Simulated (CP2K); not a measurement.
**revPBE-D3(BJ)/TZV2P-MOLOPT-PBE-GTH (core potential) run of InSiNH6 (SMILES N[SiH2][InH2])**

What is the energy change on altering one bond length of InSiNH6 at revPBE-D3(BJ)/TZV2P-MOLOPT-PBE-GTH (core potential)? 

The results are computed with CP2K 2026.2.

**1. Starting point**

InSiNH6: 9 atoms, total charge 0, spin state singlet. As SMILES, `N[SiH2][InH2]`. The coordinates come from a PBE0-D4/def2-TZVP relaxation. This is one conformer, not always the lowest.

Bond lengths: N1–Si2 1.729 Å, Si2–In3 2.572 Å, N1–H4 1.007 Å, N1–H5 1.008 Å, Si2–H6 1.491 Å, Si2–H7 1.501 Å, In3–H8 1.735 Å, In3–H9 1.730 Å. Some angles: N1–Si2–In3 109.0°, N1–Si2–H6 107.5°, N1–Si2–H7 115.0°, In3–Si2–H6 111.6°, In3–Si2–H7 108.8°, Si2–N1–H4 119.3°, Si2–N1–H5 120.1°, Si2–In3–H8 120.6°, Si2–In3–H9 122.7°, H6–Si2–H7 104.9°.

**2. A single-point energy at revPBE-D3(BJ)/TZV2P-MOLOPT-PBE-GTH (core potential)**

Contents of gas.inp:

```
&GLOBAL
  PROJECT gas
  RUN_TYPE ENERGY
  PRINT_LEVEL MEDIUM
&END GLOBAL

&FORCE_EVAL
  METHOD Quickstep
  &DFT
    BASIS_SET_FILE_NAME BASIS_MOLOPT_UZH
    POTENTIAL_FILE_NAME POTENTIAL_UZH
    &QS
      METHOD GPW
      EPS_DEFAULT 1.0E-10
    &END QS
    &MGRID
      CUTOFF 400
      REL_CUTOFF 50
      NGRIDS 4
    &END MGRID
    &POISSON
      PERIODIC NONE
      POISSON_SOLVER MULTIPOLE
    &END POISSON
    &SCF
      SCF_GUESS ATOMIC
      EPS_SCF 1.0E-06
      MAX_SCF 40
      &OT
        MINIMIZER CG
        PRECONDITIONER FULL_ALL
      &END OT
      &OUTER_SCF
        EPS_SCF 1.0E-06
        MAX_SCF 5
      &END OUTER_SCF
    &END SCF
    &XC
      &XC_FUNCTIONAL
        &PBE
          PARAMETRIZATION REVPBE
        &END PBE
      &END XC_FUNCTIONAL
      &VDW_POTENTIAL
        POTENTIAL_TYPE PAIR_POTENTIAL
        &PAIR_POTENTIAL
          TYPE DFTD3(BJ)
          PARAMETER_FILE_NAME dftd3.dat
          REFERENCE_FUNCTIONAL revPBE
          R_CUTOFF 15
        &END PAIR_POTENTIAL
      &END VDW_POTENTIAL
    &END XC
    &PRINT
      &MOMENTS
        PERIODIC F
        REFERENCE COM
        MAX_MOMENT 1
      &END MOMENTS
      &MO_CUBES
        NLUMO 1
        NHOMO -1
        WRITE_CUBE F
      &END MO_CUBES
      &HIRSHFELD OFF
      &END HIRSHFELD
    &END PRINT
  &END DFT
  &SUBSYS
    &CELL
      ABC 9.9 11.8 12
      PERIODIC NONE
    &END CELL
    &COORD
      N     -0.891500     0.591400    -1.336400
      Si     0.373800     0.744000    -0.168700
      In     0.267200    -1.255400     1.446100
      H     -1.095600    -0.314200    -1.726600
      H     -1.035700     1.316000    -2.022500
      H      0.170000     2.036500     0.545200
      H      1.758900     0.832100    -0.740700
      H     -0.551200    -2.716800     0.991900
      H      1.004100    -1.233700     3.011600
    &END COORD
    &TOPOLOGY
      &CENTER_COORDINATES
      &END CENTER_COORDINATES
    &END TOPOLOGY
    &KIND N
      BASIS_SET TZV2P-MOLOPT-PBE-GTH-q5
      POTENTIAL GTH-PBE-q5
    &END KIND
    &KIND Si
      BASIS_SET TZV2P-MOLOPT-PBE-GTH-q4
      POTENTIAL GTH-PBE-q4
    &END KIND
    &KIND In
      BASIS_SET TZV2P-MOLOPT-PBE-GTH-q13
      POTENTIAL GTH-PBE-q13
    &END KIND
    &KIND H
      BASIS_SET TZV2P-MOLOPT-PBE-GTH-q1
      POTENTIAL GTH-PBE-q1
    &END KIND
  &END SUBSYS
&END FORCE_EVAL
```

Command:

```
OMP_NUM_THREADS=1 cp2k.psmp gas.inp > gas.out
```

Standard output:

```text
CP2K| version string:                                       CP2K version 2026.2
[...]
 GLOBAL| Method name                                                        CP2K
[...]
 GLOBAL| Run type                                                         ENERGY
[...]
 DFT| Spin restricted Kohn-Sham (RKS) calculation                            RKS
 DFT| Multiplicity                                                             1
[...]
 DFT| Charge                                                                   0
[...]
 FUNCTIONAL| PBE:
[...]
 QS| Method:                                                                 GPW
[...]
 QS| Density cutoff [a.u.]:                                                200.0
[...]
 QS| Relative density cutoff [a.u.]:                                        25.0
[...]
                             - Atoms:                                          9
[...]
                             - Spherical basis functions:                    183
[...]
 Number of electrons:                                                         28
[...]
     1 OT CG       0.15E+00    2.1     0.11691858       -71.7224301718 -7.17E+01
[...]
    19 OT CG       0.12E+00    2.3     0.00000099       -73.7623682246 -4.44E-10
  *** SCF run converged in    19 steps ***
[...]
  Overlap energy of the core charge distribution:               0.00000030187412
  Self energy of the core charge distribution:               -133.50598739901724
  Core Hamiltonian energy:                                     40.65439480375841
  Hartree energy:                                              32.44583007375577
  Exchange-correlation energy:                                -13.34225859157214
  Dispersion energy:                                           -0.01434741342213
  Total energy:                                               -73.76236822462323
[...]
                     Mulliken Population Analysis
 #  Atom  Element  Kind  Atomic population                           Net charge
       1     N        1          5.295022                             -0.295022
       2     Si       2          3.582370                              0.417630
       3     In       3         12.776960                              0.223040
       4     H        4          0.931926                              0.068074
       5     H        4          0.948389                              0.051611
       6     H        4          1.096599                             -0.096599
       7     H        4          1.108652                             -0.108652
       8     H        4          1.132124                             -0.132124
       9     H        4          1.127958                             -0.127958
 # Total charge                             28.000000                 -0.000000
[...]
  Dipole moment [Debye]
    X= -0.2714344E+00 Y=  0.1163750E+00 Z= -0.1382208E+01  Total=      1.4134068
[...]
 HOMO - LUMO gap [eV] :    3.173883
 ENERGY| Total FORCE_EVAL ( QS ) energy [hartree]            -73.762368224623231
[...]
```

It took 68 s on 1 thread of Arm Neoverse V1, shared host; peak memory 1 GiB.

**3. The distorted shape at the same level**

Contents of job.inp:

```
&global
   project_name job
   run_type ENERGY
   print_level MEDIUM
&end global

&force_eval
   method QUICKSTEP
   &dft
      basis_set_file_name BASIS_MOLOPT_UZH
      potential_file_name POTENTIAL_UZH
      charge 0
      multiplicity 1
      # Quickstep
      &qs
         method GPW
         eps_default 1.0E-10
      &end qs
      # plane-wave cutoff in Ry
      &mgrid
         cutoff 400
         rel_cutoff 50
         ngrids 4
      &end mgrid
      # isolated system
      &poisson
         periodic NONE
         poisson_solver MULTIPOLE
      &end poisson
      &scf
         scf_guess ATOMIC
         eps_scf 1.0E-06
         max_scf 100
         added_mos 5
         &diagonalization
            algorithm STANDARD
         &end diagonalization
         &mixing
            method PULAY_MIXING
            alpha 0.4
            nbuffer 8
         &end mixing
      &end scf
      # functional
      &xc
         &xc_functional
            &pbe
               parametrization REVPBE
            &end pbe
         &end xc_functional
         &vdw_potential
            potential_type PAIR_POTENTIAL
            &pair_potential
               type DFTD3(BJ)
               parameter_file_name dftd3.dat
               reference_functional revPBE
               r_cutoff 15
            &end pair_potential
         &end vdw_potential
      &end xc
      &print
         &moments
            periodic F
            reference COM
            max_moment 1
         &end moments
         &mo ON
            energies T
            occupation_numbers T
            ndigits 6
            &each
               qs_scf 0
            &end each
            add_last NUMERIC
         &end mo
         &hirshfeld OFF
         &end hirshfeld
      &end print
   &end dft
   # atoms, cell and kinds
   &subsys
      &cell
         abc [angstrom] 10 11.8 12.2
         periodic NONE
      &end cell
      &coord
         N      3.681954     6.808660     4.181473
         Si     5.137046     6.984150     5.524326
         In     5.030446     4.984750     7.139126
         H      3.477854     5.903060     3.791273
         H      3.537754     7.533260     3.495373
         H      4.933246     8.276650     6.238226
         H      6.522146     7.072250     4.952326
         H      4.212046     3.523350     6.684926
         H      5.767346     5.006450     8.704626
      &end coord
      &kind N
         basis_set TZV2P-MOLOPT-PBE-GTH-q5
         potential GTH-PBE-q5
      &end kind
      &kind Si
         basis_set TZV2P-MOLOPT-PBE-GTH-q4
         potential GTH-PBE-q4
      &end kind
      &kind In
         basis_set TZV2P-MOLOPT-PBE-GTH-q13
         potential GTH-PBE-q13
      &end kind
      &kind H
         basis_set TZV2P-MOLOPT-PBE-GTH-q1
         potential GTH-PBE-q1
      &end kind
   &end subsys
&end force_eval
```

Command:

```
OMP_NUM_THREADS=1 cp2k.psmp job.inp > job.out
```

Standard output:

```text
CP2K| version string:                                       CP2K version 2026.2
[...]
 GLOBAL| Method name                                                        CP2K
[...]
 GLOBAL| Run type                                                         ENERGY
[...]
 DFT| Spin restricted Kohn-Sham (RKS) calculation                            RKS
 DFT| Multiplicity                                                             1
[...]
 DFT| Charge                                                                   0
[...]
 FUNCTIONAL| PBE:
[...]
 QS| Method:                                                                 GPW
[...]
 QS| Density cutoff [a.u.]:                                                200.0
[...]
 QS| Relative density cutoff [a.u.]:                                        25.0
[...]
                             - Atoms:                                          9
[...]
                             - Spherical basis functions:                    183
[...]
 Number of electrons:                                                         28
[...]
     1 NoMix/Diag. 0.40E+00    2.0     1.22689927       -73.2332543782 -7.32E+01
[...]
    20 Pulay/Diag. 0.40E+00    2.4     0.00000045       -73.7427596557 -1.56E-07
  *** SCF run converged in    20 steps ***
[...]
  Overlap energy of the core charge distribution:               0.00000029917454
  Self energy of the core charge distribution:               -133.50598739901724
  Core Hamiltonian energy:                                     40.42213761318489
  Hartree energy:                                              32.62323677465765
  Exchange-correlation energy:                                -13.26839679162940
  Dispersion energy:                                           -0.01375015210928
  Total energy:                                               -73.74275965573887
[...]
                     Mulliken Population Analysis
 #  Atom  Element  Kind  Atomic population                           Net charge
       1     N        1          5.391658                             -0.391658
       2     Si       2          3.525051                              0.474949
       3     In       3         12.746392                              0.253608
       4     H        4          0.944274                              0.055726
       5     H        4          0.959354                              0.040646
       6     H        4          1.082138                             -0.082138
       7     H        4          1.095187                             -0.095187
       8     H        4          1.129858                             -0.129858
       9     H        4          1.126088                             -0.126088
 # Total charge                             28.000000                  0.000000
[...]
  Dipole moment [Debye]
    X=  0.3994830E+00 Y= -0.9125891E-02 Z= -0.5411411E+00  Total=      0.6726840
 ENERGY| Total FORCE_EVAL ( QS ) energy [hartree]            -73.742759655738865
[...]
```

Wall time 50 s (1 thread of Arm Neoverse V1, shared host); peak memory 1.8 GiB.

**4. What came out**

Level: revPBE-D3(BJ)/TZV2P-MOLOPT-PBE-GTH (core potential).

| quantity | value |
| --- | --- |
| first shape: total energy | -73.76237 Eh |
| first shape: dipole moment | 1.41 D |
| first shape: HOMO energy | -5.76 eV |
| first shape: LUMO energy | -2.59 eV |
| first shape: HOMO–LUMO gap | 3.17 eV |
| first shape: dispersion energy | -37.67 kJ/mol |
| distorted shape: total energy | -73.74276 Eh |
| distorted shape: dipole moment | 0.67 D |
| distorted shape: HOMO energy | -5.43 eV |
| distorted shape: LUMO energy | -2.72 eV |
| distorted shape: HOMO–LUMO gap | 2.71 eV |
| distorted shape: dispersion energy | -36.10 kJ/mol |
| energy change with the N1–Si2 bond stretched from 1.729 to 1.988 Å | 0.534 eV |

**Reading.** With the N1–Si2 bond stretched from 1.729 to 1.988 Å the energy rises by 0.53 eV (12.3 kcal/mol). The first shape isn't relaxed at this level, so the change isn't measured from a minimum.
